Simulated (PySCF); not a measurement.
**H₅O₂PSi: electronic excitations at several levels of theory**

How much do the electronic excitations of H₅O₂PSi (`O[SiH](O)P`) depend on the level of theory, and what does each level cost?

Computed with PySCF 2.14.0, with density-fitted response routines of our own, on a single molecule in the gas phase. Atoms count from 0, in the outputs and in this text.

## 1. The molecule as given

9 atoms, charge 0, multiplicity 1; geometry from: GFN2-xTB. The atoms were then displaced at random by about 0.01 Å, so the start is not that level's minimum.

Bonds of the start (Å): O0–Si1 1.63, Si1–O2 1.64, Si1–P3 2.27, O0–H4 0.97, Si1–H5 1.46, O2–H6 0.96, P3–H7 1.38, P3–H8 1.36.

## 2. Optimising the geometry at PBE0-D3(BJ)/def2-SVP

What the job is given:

```
{"job": {"xc": "PBE0", "basis": "def2-SVP", "d3": "d3bj", "grid": 1, "shake": 0.01, "kind": "geom"}, "charge": 0, "multiplicity": 1}
O     -0.928940    -1.363720     0.681320
Si    -0.314680    -0.179160    -0.249050
O     -1.433360     1.022640    -0.315830
P      1.559730     0.492060     0.842770
H     -1.899780    -1.448160     0.700260
H     -0.107960    -0.673870    -1.609120
H     -1.168050     1.898410    -0.596680
H      2.197480     0.966500    -0.285520
H      2.153360    -0.731850     0.798130
```

Started as:

```bash
$ OMP_NUM_THREADS=1 python probes_run.py task.json out
```

One launch serves the whole session: the jobs run in the order shown.

What it wrote:

```text
step   0  E = -783.65562629  max force = 0.029032
step   1  E = -783.66021197  max force = 0.005276
step   2  E = -783.66041752  max force = 0.000794
step   3  E = -783.66043777  max force = 0.000355
step   4  E = -783.66046400  max force = 0.000880
step   5  E = -783.66050213  max force = 0.001203
step   6  E = -783.66055174  max force = 0.001473
step   7  E = -783.66061870  max force = 0.001845
step   8  E = -783.66070628  max force = 0.001382
step   9  E = -783.66078944  max force = 0.000762
step  10  E = -783.66083769  max force = 0.000793
step  11  E = -783.66090558  max force = 0.001255
step  12  E = -783.66099192  max force = 0.001438
step  13  E = -783.66109108  max force = 0.001130
step  14  E = -783.66116574  max force = 0.000656
step  15  E = -783.66119332  max force = 0.000878
step  16  E = -783.66121977  max force = 0.001298
step  17  E = -783.66127980  max force = 0.001521
step  18  E = -783.66133599  max force = 0.002409
step  19  E = -783.66142861  max force = 0.001178
step  20  E = -783.66144541  max force = 0.000469
step  21  E = -783.66145021  max force = 0.000257
optimisation converged
```

It took 52 s on 1 thread of Arm Neoverse V1, shared host; peak memory 0.38 GiB.

The steps of the relaxation:

| step | energy from step 0 (eV) | largest force component (eV/Å) |
| --- | --- | --- |
| 0 | 0.0000 | 1.4929 |
| 1 | -0.1248 | 0.2713 |
| 2 | -0.1304 | 0.0408 |
| 3 | -0.1309 | 0.0183 |
| 4 | -0.1316 | 0.0453 |
| 5 | -0.1327 | 0.0619 |
| 6 | -0.1340 | 0.0757 |
| 7 | -0.1359 | 0.0949 |
| 8 | -0.1382 | 0.0711 |
| 9 | -0.1405 | 0.0392 |
| 10 | -0.1418 | 0.0408 |
| 11 | -0.1437 | 0.0645 |
| 12 | -0.1460 | 0.0739 |
| 13 | -0.1487 | 0.0581 |
| 14 | -0.1507 | 0.0337 |
| 15 | -0.1515 | 0.0451 |
| 16 | -0.1522 | 0.0667 |
| 17 | -0.1538 | 0.0782 |
| 18 | -0.1554 | 0.1239 |
| 19 | -0.1579 | 0.0606 |
| 20 | -0.1583 | 0.0241 |
| 21 | -0.1585 | 0.0132 |

Close pairs (by a distance rule), those that changed most:

| bond | before (Å) | after (Å) | change (Å) |
| --- | --- | --- | --- |
| P3–H8 | 1.361 | 1.430 | +0.069 |
| P3–H7 | 1.380 | 1.430 | +0.050 |
| Si1–H5 | 1.462 | 1.499 | +0.037 |
| O0–Si1 | 1.627 | 1.658 | +0.031 |
| Si1–P3 | 2.271 | 2.240 | -0.031 |
| Si1–O2 | 1.643 | 1.663 | +0.020 |
| O0–H4 | 0.975 | 0.962 | -0.013 |
| O2–H6 | 0.957 | 0.961 | +0.004 |

The end geometry stands in the next job.

| at the end point | value |
| --- | --- |
| point group (found at 0.08 Å tolerance) | C1 |
| rotational constants (GHz, main isotopes) | 6.220, 3.100, 2.302 |
| dipole moment (D) | 3.25 |

## 3. TDDFT and polarisability: wB97X-D/def2-SVPD

What the job is given:

```
{"job": {"kind": "uv", "xc": "wB97X-D", "basis": "def2-SVPD", "ip": true}, "charge": 0, "multiplicity": 1}
O     -1.069386    -1.268335     0.651280
Si    -0.231175    -0.097766    -0.171234
O     -1.159223     1.246864    -0.481733
P      1.377538     0.522844     1.258593
H     -1.864739    -1.621410     0.242253
H      0.245720    -0.627801    -1.490058
H     -1.452397     1.371118    -1.388224
H      2.129916     1.170315     0.229194
H      2.083853    -0.711992     1.117142
```

With the program's defaults for keys left out, this is: TDDFT wB97X-D/def2-SVPD, vertical, gas phase, core orbitals frozen in the response.

What it wrote:

```text
coarse grid: 8520 points
cycle   1  E = -783.7778974545  dE =  2.283e-01  |g| = 8.937e-01  |ddm| = 3.203e+00
cycle   2  E = -783.7215133498  dE =  5.638e-02  |g| = 1.081e+00  |ddm| = 1.670e+00
cycle   3  E = -783.9354339162  dE = -2.139e-01  |g| = 4.214e-02  |ddm| = 8.163e-01
cycle   4  E = -783.9359323011  dE = -4.984e-04  |g| = 1.217e-02  |ddm| = 9.268e-02
cycle   5  E = -783.9359877116  dE = -5.541e-05  |g| = 4.410e-03  |ddm| = 3.667e-02
cycle   6  E = -783.9359932725  dE = -5.561e-06  |g| = 2.076e-03  |ddm| = 8.043e-03
final grid: 73128 points
cycle   7  E = -784.0404917550  dE = -5.152e-05  |g| = 4.072e-03  |ddm| = 6.971e-02
cycle   8  E = -784.0404925740  dE = -8.189e-07  |g| = 4.428e-03  |ddm| = 1.255e-02
cycle   9  E = -784.0404961217  dE = -3.548e-06  |g| = 4.188e-04  |ddm| = 3.422e-03
cycle  10  E = -784.0404961983  dE = -7.662e-08  |g| = 1.896e-04  |ddm| = 1.494e-03
cycle  11  E = -784.0404962096  dE = -1.124e-08  |g| = 5.701e-05  |ddm| = 4.293e-04
cycle  12  E = -784.0404962104  dE = -8.558e-10  |g| = 2.499e-05  |ddm| = 1.186e-04
converged SCF energy = -784.0404962104

Static polarisability (au): isotropic 61.671, principal 55.201 57.318 72.493

Singlet excitations
state   eV       nm        f      main configurations
  1   6.7711    183.1   0.01650   H->L+1 0.60, H->L+4 0.26
  2   6.8910    179.9   0.05109   H->L 0.70, H->L+2 0.15
  3   7.4459    166.5   0.23877   H->L+2 0.54, H->L+3 0.26
  4   7.6188    162.7   0.04134   H->L+4 0.36, H->L+1 0.20, H->L+3 0.17
  5   7.6747    161.5   0.09704   H->L+3 0.34, H->L+4 0.29, H->L+2 0.10
  6   8.0458    154.1   0.02316   H-1->L 0.61
  7   8.2467    150.3   0.02685   H-2->L 0.70
  8   8.4010    147.6   0.01947   H-1->L+1 0.59
  9   8.6969    142.6   0.10846   H->L+5 0.22, H-1->L+2 0.18, H-3->L 0.16
 10   8.7847    141.1   0.01426   H->L+5 0.19, H->L+7 0.16, H-3->L 0.13

Triplet excitations (Tamm-Dancoff, eV): 5.8980 6.0257 7.0555 7.1376
Vertical ionisation energy (delta-SCF) = 9.7522 eV
```

Run time: 19 s. Hardware: 1 thread of Arm Neoverse V1, shared host; peak memory 0.63 GiB.

The orbitals next to the gap, with their largest atomic shares:

| orbital | eV | atoms |
| --- | --- | --- |
| HOMO−3 | -11.74 | O0 40 %, P3 21 %, O2 14 % |
| HOMO−2 | -11.40 | O2 48 %, O0 20 %, Si1 13 % |
| HOMO−1 | -10.86 | P3 30 %, O0 24 %, O2 14 % |
| HOMO | -9.32 | P3 62 %, Si1 15 %, H5 7 % |
| LUMO | 1.48 | Si1 37 %, O2 15 %, O0 12 % |
| LUMO+1 | 2.15 | O0 20 %, O2 18 %, P3 17 % |
| LUMO+2 | 2.50 | P3 27 %, Si1 15 %, H7 14 % |

With each of the 10 states as a Gaussian band of 0.4 eV half-width at 1/e, the curve within the window shown has maxima at 164 nm (ε 15,000), 143 nm (ε 5,900) L/(mol cm). Beyond the last state computed it falls off for lack of states. The curve at chosen wavelengths:

```tsv
nm	ε (L/mol/cm)
136	2102
139	4295
141	5438
144	5857
146	5442
149	4728
151	4712
154	5934
156	7651
159	11023
162	13879
164	14682
167	13829
169	12209
172	9238
174	7427
177	5374
180	4026
182	3355
185	2497
187	1983
190	1309
192	942
195	533
197	347
200	170
```

Further results of this job:

| property | computed |
| --- | --- |
| dipole moment (D) | 2.97 |
| polarisability (Å³) | 9.14 |
| HOMO–LUMO gap (eV) | 10.80 |
| −ε(HOMO) (eV) | 9.32 |

## 4. Excited states and response: LC-wPBE/def2-SVPD

Settings changed since step 3:

```diff
@@ -1,2 +1,2 @@
-{"job": {"kind": "uv", "xc": "wB97X-D", "basis": "def2-SVPD", "ip": true}, "charge": 0, "multiplicity": 1}
+{"job": {"kind": "uv", "xc": "LC-wPBE", "basis": "def2-SVPD", "ip": true}, "charge": 0, "multiplicity": 1}
 O     -1.069386    -1.268335     0.651280
```

Method: TDDFT LC-wPBE/def2-SVPD, vertical, gas phase, core orbitals frozen in the response.

What it wrote:

```text
coarse grid: 8520 points
cycle   1  E = -783.5318443761  dE =  2.038e-01  |g| = 8.667e-01  |ddm| = 3.194e+00
cycle   2  E = -783.5255189035  dE =  6.325e-03  |g| = 9.375e-01  |ddm| = 1.498e+00
cycle   3  E = -783.6828772951  dE = -1.574e-01  |g| = 4.822e-02  |ddm| = 6.705e-01
cycle   4  E = -783.6836002305  dE = -7.229e-04  |g| = 1.186e-02  |ddm| = 1.059e-01
cycle   5  E = -783.6836788876  dE = -7.866e-05  |g| = 3.812e-03  |ddm| = 4.064e-02
cycle   6  E = -783.6836850015  dE = -6.114e-06  |g| = 2.019e-03  |ddm| = 8.691e-03
final grid: 73128 points
cycle   7  E = -783.8171381695  dE = -2.704e-05  |g| = 2.818e-03  |ddm| = 5.374e-02
cycle   8  E = -783.8171388477  dE = -6.782e-07  |g| = 2.440e-03  |ddm| = 5.141e-03
cycle   9  E = -783.8171401319  dE = -1.284e-06  |g| = 4.697e-04  |ddm| = 2.114e-03
cycle  10  E = -783.8171401994  dE = -6.743e-08  |g| = 1.102e-04  |ddm| = 8.848e-04
cycle  11  E = -783.8171402081  dE = -8.715e-09  |g| = 2.652e-05  |ddm| = 3.545e-04
cycle  12  E = -783.8171402086  dE = -5.672e-10  |g| = 7.104e-06  |ddm| = 8.564e-05
converged SCF energy = -783.8171402086

Static polarisability (au): isotropic 60.425, principal 54.216 56.458 70.602

Singlet excitations
state   eV       nm        f      main configurations
  1   6.9395    178.7   0.01736   H->L+4 0.53, H->L+1 0.32
  2   7.1981    172.2   0.09122   H->L 0.54, H->L+3 0.15, H->L+2 0.14
  3   7.7565    159.8   0.26656   H->L+2 0.56, H->L+3 0.23
  4   7.9519    155.9   0.05849   H->L+3 0.23, H-1->L 0.12, H->L+1 0.11
  5   7.9895    155.2   0.02117   H->L+4 0.32, H->L+1 0.22, H->L+3 0.10
  6   8.4182    147.3   0.02827   H-1->L 0.33, H-2->L 0.12
  7   8.5356    145.3   0.02405   H-2->L 0.47, H-1->L+1 0.11
  8   8.6942    142.6   0.02312   H-1->L+1 0.36, H-3->L 0.08
  9   8.9797    138.1   0.09799   H-3->L 0.14, H-1->L+4 0.14, H-1->L+3 0.12
 10   9.1178    136.0   0.04849   H->L+8 0.21, H->L+5 0.19

Triplet excitations (Tamm-Dancoff, eV): 5.8185 5.8828 7.1441 7.2549
Vertical ionisation energy (delta-SCF) = 9.7875 eV
```

Run time: 27 s. Hardware: 1 thread of Arm Neoverse V1, shared host; peak memory 0.6 GiB.

In short: HOMO -10.11 eV, LUMO 1.60 eV; lowest singlet 6.94 eV.

## 5. Excited states and response: PBE0/6-31G*

Settings changed since step 4:

```diff
@@ -1,2 +1,2 @@
-{"job": {"kind": "uv", "xc": "LC-wPBE", "basis": "def2-SVPD", "ip": true}, "charge": 0, "multiplicity": 1}
+{"job": {"kind": "uv", "xc": "PBE0", "basis": "6-31G*"}, "charge": 0, "multiplicity": 1}
 O     -1.069386    -1.268335     0.651280
```

Method: TDDFT PBE0/6-31G*, vertical, gas phase, core orbitals frozen in the response.

What it wrote:

```text
coarse grid: 8520 points
cycle   1  E = -783.8052606628  dE =  3.418e-01  |g| = 9.265e-01  |ddm| = 2.671e+00
cycle   2  E = -783.5798049548  dE =  2.255e-01  |g| = 1.413e+00  |ddm| = 2.002e+00
cycle   3  E = -783.9698349171  dE = -3.900e-01  |g| = 5.694e-02  |ddm| = 1.354e+00
cycle   4  E = -783.9705614120  dE = -7.265e-04  |g| = 1.994e-02  |ddm| = 8.850e-02
cycle   5  E = -783.9706758896  dE = -1.145e-04  |g| = 6.675e-03  |ddm| = 3.452e-02
cycle   6  E = -783.9706850191  dE = -9.130e-06  |g| = 2.286e-03  |ddm| = 7.085e-03
final grid: 73128 points
cycle   7  E = -783.9180690853  dE = -9.159e-06  |g| = 5.848e-03  |ddm| = 1.795e-02
cycle   8  E = -783.9180626964  dE =  6.389e-06  |g| = 8.323e-03  |ddm| = 1.314e-02
cycle   9  E = -783.9180765027  dE = -1.381e-05  |g| = 6.521e-04  |ddm| = 7.120e-03
cycle  10  E = -783.9180766230  dE = -1.202e-07  |g| = 9.750e-05  |ddm| = 9.557e-04
cycle  11  E = -783.9180766245  dE = -1.590e-09  |g| = 6.255e-05  |ddm| = 1.384e-04
cycle  12  E = -783.9180766253  dE = -7.798e-10  |g| = 1.125e-05  |ddm| = 6.009e-05
converged SCF energy = -783.9180766253

Static polarisability (au): isotropic 49.192, principal 41.084 45.612 60.881

Singlet excitations
state   eV       nm        f      main configurations
  1   6.8268    181.6   0.01627   H->L 0.59, H->L+1 0.39
  2   7.3244    169.3   0.10839   H->L+1 0.54, H->L 0.34
  3   7.8273    158.4   0.03066   H->L+3 0.71, H->L+2 0.22
  4   7.9088    156.8   0.19068   H->L+2 0.68, H->L+3 0.22
  5   8.1505    152.1   0.08892   H->L+4 0.77, H-1->L+1 0.13
  6   8.2042    151.1   0.03108   H-1->L+1 0.48, H-1->L 0.23, H->L+4 0.19
  7   8.3474    148.5   0.01644   H-1->L 0.64, H-1->L+1 0.20
  8   8.4667    146.4   0.02447   H-2->L 0.75, H-2->L+1 0.10
  9   8.8411    140.2   0.09620   H-2->L+1 0.61, H-1->L+2 0.16
 10   8.9261    138.9   0.03668   H-1->L+2 0.48, H-2->L+1 0.15, H-3->L+1 0.08

Triplet excitations (Tamm-Dancoff, eV): 5.8689 5.9350 7.1887 7.2795
```

Run time: 4.6 s. Hardware: 1 thread of Arm Neoverse V1, shared host; peak memory 0.41 GiB.

Key values: HOMO -7.32 eV, LUMO 0.89 eV; lowest singlet 6.83 eV.

## 6. TDDFT and polarisability: PBE0/def2-SVP

Settings changed since step 5:

```diff
@@ -1,2 +1,2 @@
-{"job": {"kind": "uv", "xc": "PBE0", "basis": "6-31G*"}, "charge": 0, "multiplicity": 1}
+{"job": {"kind": "uv", "xc": "PBE0", "basis": "def2-SVP"}, "charge": 0, "multiplicity": 1}
 O     -1.069386    -1.268335     0.651280
```

Method: TDDFT PBE0/def2-SVP, vertical, gas phase, core orbitals frozen in the response.

What it wrote:

```text
coarse grid: 8520 points
cycle   1  E = -783.3898851819  dE =  3.058e-01  |g| = 9.284e-01  |ddm| = 2.822e+00
cycle   2  E = -783.1676898426  dE =  2.222e-01  |g| = 1.408e+00  |ddm| = 1.908e+00
cycle   3  E = -783.5524679171  dE = -3.848e-01  |g| = 5.560e-02  |ddm| = 1.283e+00
cycle   4  E = -783.5531882125  dE = -7.203e-04  |g| = 1.650e-02  |ddm| = 8.826e-02
cycle   5  E = -783.5532572744  dE = -6.906e-05  |g| = 5.698e-03  |ddm| = 3.171e-02
cycle   6  E = -783.5532643827  dE = -7.108e-06  |g| = 2.060e-03  |ddm| = 7.031e-03
final grid: 73128 points
cycle   7  E = -783.6552670837  dE = -1.291e-05  |g| = 6.619e-03  |ddm| = 2.021e-02
cycle   8  E = -783.6552580667  dE =  9.017e-06  |g| = 9.619e-03  |ddm| = 1.319e-02
cycle   9  E = -783.6552756025  dE = -1.754e-05  |g| = 4.904e-04  |ddm| = 7.416e-03
cycle  10  E = -783.6552756624  dE = -5.982e-08  |g| = 1.341e-04  |ddm| = 8.454e-04
cycle  11  E = -783.6552756657  dE = -3.336e-09  |g| = 6.261e-05  |ddm| = 1.667e-04
cycle  12  E = -783.6552756665  dE = -7.805e-10  |g| = 1.105e-05  |ddm| = 7.101e-05
converged SCF energy = -783.6552756665

Static polarisability (au): isotropic 49.947, principal 42.818 46.729 60.294

Singlet excitations
state   eV       nm        f      main configurations
  1   6.8529    180.9   0.01093   H->L+1 0.70, H->L 0.28
  2   7.2266    171.6   0.04744   H->L 0.65, H->L+1 0.27
  3   7.8613    157.7   0.02198   H->L+2 0.67, H->L+4 0.20
  4   7.9420    156.1   0.01037   H->L+3 0.82, H->L+4 0.08
  5   8.1665    151.8   0.13432   H-1->L 0.28, H->L+4 0.25, H->L+2 0.19
  6   8.2794    149.8   0.17540   H->L+4 0.32, H-1->L+1 0.29, H-1->L 0.17
  7   8.3897    147.8   0.03301   H-1->L 0.44, H-1->L+1 0.40
  8   8.4683    146.4   0.00581   H-2->L 0.83
  9   8.8773    139.7   0.05776   H-2->L+1 0.81
 10   8.9591    138.4   0.04933   H-1->L+2 0.49, H-3->L+1 0.14

Triplet excitations (Tamm-Dancoff, eV): 5.9517 5.9865 7.2090 7.2823
```

Wall time 5.3 s (1 thread of Arm Neoverse V1, shared host); peak memory 0.45 GiB.

Key values: HOMO -7.35 eV, LUMO 0.90 eV; lowest singlet 6.85 eV.

## 7. Ultraviolet spectrum: PBE0/def2-TZVP

Settings changed since step 6:

```diff
@@ -1,2 +1,2 @@
-{"job": {"kind": "uv", "xc": "PBE0", "basis": "def2-SVP"}, "charge": 0, "multiplicity": 1}
+{"job": {"kind": "uv", "xc": "PBE0", "basis": "def2-TZVP"}, "charge": 0, "multiplicity": 1}
 O     -1.069386    -1.268335     0.651280
```

Level: TDDFT PBE0/def2-TZVP, vertical, gas phase, core orbitals frozen in the response.

What it wrote:

```text
coarse grid: 8520 points
cycle   1  E = -783.9110158649  dE =  3.085e-01  |g| = 9.755e-01  |ddm| = 2.195e+00
cycle   2  E = -783.6301236854  dE =  2.809e-01  |g| = 1.565e+00  |ddm| = 1.398e+00
cycle   3  E = -784.0768626178  dE = -4.467e-01  |g| = 6.600e-02  |ddm| = 9.695e-01
cycle   4  E = -784.0777879938  dE = -9.254e-04  |g| = 1.953e-02  |ddm| = 6.467e-02
cycle   5  E = -784.0778676565  dE = -7.966e-05  |g| = 8.067e-03  |ddm| = 2.167e-02
cycle   6  E = -784.0778779981  dE = -1.034e-05  |g| = 2.984e-03  |ddm| = 5.845e-03
cycle   7  E = -784.0778795147  dE = -1.517e-06  |g| = 4.848e-04  |ddm| = 1.818e-03
final grid: 73128 points
cycle   8  E = -784.0765973343  dE = -2.781e-05  |g| = 5.815e-03  |ddm| = 1.743e-02
cycle   9  E = -784.0765920758  dE =  5.259e-06  |g| = 7.862e-03  |ddm| = 7.164e-03
cycle  10  E = -784.0766024699  dE = -1.039e-05  |g| = 7.943e-04  |ddm| = 4.252e-03
cycle  11  E = -784.0766025713  dE = -1.013e-07  |g| = 1.311e-04  |ddm| = 5.948e-04
cycle  12  E = -784.0766025755  dE = -4.227e-09  |g| = 4.680e-05  |ddm| = 1.772e-04
cycle  13  E = -784.0766025761  dE = -5.673e-10  |g| = 1.468e-05  |ddm| = 4.316e-05
converged SCF energy = -784.0766025761

Static polarisability (au): isotropic 57.746, principal 50.586 53.421 69.231

Singlet excitations
state   eV       nm        f      main configurations
  1   6.4877    191.1   0.00968   H->L+1 0.91
  2   6.7305    184.2   0.04992   H->L 0.89
  3   7.3406    168.9   0.01759   H->L+2 0.43, H->L+3 0.42, H->L+4 0.09
  4   7.4108    167.3   0.02669   H->L+4 0.42, H->L+3 0.40, H->L+2 0.13
  5   7.5685    163.8   0.30084   H->L+4 0.39, H->L+2 0.36, H->L+3 0.10
  6   7.8132    158.7   0.05343   H-1->L 0.81
  7   8.0608    153.8   0.01677   H-1->L+1 0.80
  8   8.1201    152.7   0.01558   H-2->L 0.85
  9   8.5285    145.4   0.06185   H-2->L+1 0.29, H-3->L 0.26, H-1->L+2 0.24
 10   8.6070    144.1   0.01004   H-2->L+1 0.48, H-1->L+2 0.21, H-3->L+1 0.09

Triplet excitations (Tamm-Dancoff, eV): 5.6038 5.6742 6.6819 6.7208
```

It took 12 s on 1 thread of Arm Neoverse V1, shared host; peak memory 0.73 GiB.

This run: HOMO -7.46 eV, LUMO 0.26 eV; lowest singlet 6.49 eV.

## 8. TDDFT and polarisability: PBE0/aug-cc-pVDZ

Settings changed since step 7:

```diff
@@ -1,2 +1,2 @@
-{"job": {"kind": "uv", "xc": "PBE0", "basis": "def2-TZVP"}, "charge": 0, "multiplicity": 1}
+{"job": {"kind": "uv", "xc": "PBE0", "basis": "aug-cc-pVDZ"}, "charge": 0, "multiplicity": 1}
 O     -1.069386    -1.268335     0.651280
```

Method: TDDFT PBE0/aug-cc-pVDZ, vertical, gas phase, core orbitals frozen in the response.

What it wrote:

```text
coarse grid: 8520 points
cycle   1  E = -783.8336335465  dE =  3.519e-01  |g| = 9.103e-01  |ddm| = 5.994e+00
cycle   2  E = -783.5515027417  dE =  2.821e-01  |g| = 1.498e+00  |ddm| = 2.942e+00
cycle   3  E = -783.9905765542  dE = -4.391e-01  |g| = 5.706e-02  |ddm| = 1.840e+00
cycle   4  E = -783.9913359107  dE = -7.594e-04  |g| = 2.006e-02  |ddm| = 1.872e-01
cycle   5  E = -783.9914375421  dE = -1.016e-04  |g| = 8.200e-03  |ddm| = 5.742e-02
cycle   6  E = -783.9914514112  dE = -1.387e-05  |g| = 2.309e-03  |ddm| = 1.367e-02
cycle   7  E = -783.9914524791  dE = -1.068e-06  |g| = 5.365e-04  |ddm| = 4.602e-03
final grid: 73128 points
cycle   8  E = -783.9995750632  dE = -1.485e-05  |g| = 4.519e-03  |ddm| = 7.583e-02
cycle   9  E = -783.9995706511  dE =  4.412e-06  |g| = 6.659e-03  |ddm| = 1.568e-02
cycle  10  E = -783.9995789670  dE = -8.316e-06  |g| = 3.627e-04  |ddm| = 8.681e-03
cycle  11  E = -783.9995790003  dE = -3.333e-08  |g| = 8.698e-05  |ddm| = 1.160e-03
cycle  12  E = -783.9995790028  dE = -2.462e-09  |g| = 3.132e-05  |ddm| = 2.893e-04
cycle  13  E = -783.9995790031  dE = -3.162e-10  |g| = 9.886e-06  |ddm| = 7.405e-05
converged SCF energy = -783.9995790031

Static polarisability (au): isotropic 63.554, principal 56.839 58.727 75.096

Singlet excitations
state   eV       nm        f      main configurations
  1   6.1126    202.8   0.00937   H->L 0.94
  2   6.4319    192.8   0.00582   H->L+1 0.78, H->L+4 0.13
  3   6.6133    187.5   0.09738   H->L+2 0.92
  4   6.8846    180.1   0.03866   H->L+4 0.67, H->L+3 0.15, H->L+1 0.14
  5   7.0080    176.9   0.17220   H->L+3 0.76, H->L+4 0.16
  6   7.3061    169.7   0.03907   H-1->L 0.86
  7   7.5365    164.5   0.02980   H->L+5 0.88
  8   7.5861    163.4   0.03420   H-2->L 0.85
  9   7.7605    159.8   0.00634   H-1->L+1 0.79
 10   7.8789    157.4   0.04000   H->L+6 0.75

Triplet excitations (Tamm-Dancoff, eV): 5.5627 5.7804 6.2047 6.3376
```

Wall time 11 s (1 thread of Arm Neoverse V1, shared host); peak memory 0.65 GiB.

Key values: HOMO -7.51 eV, LUMO -0.50 eV; lowest singlet 6.11 eV.

(Part 1 of 2 ends here.)
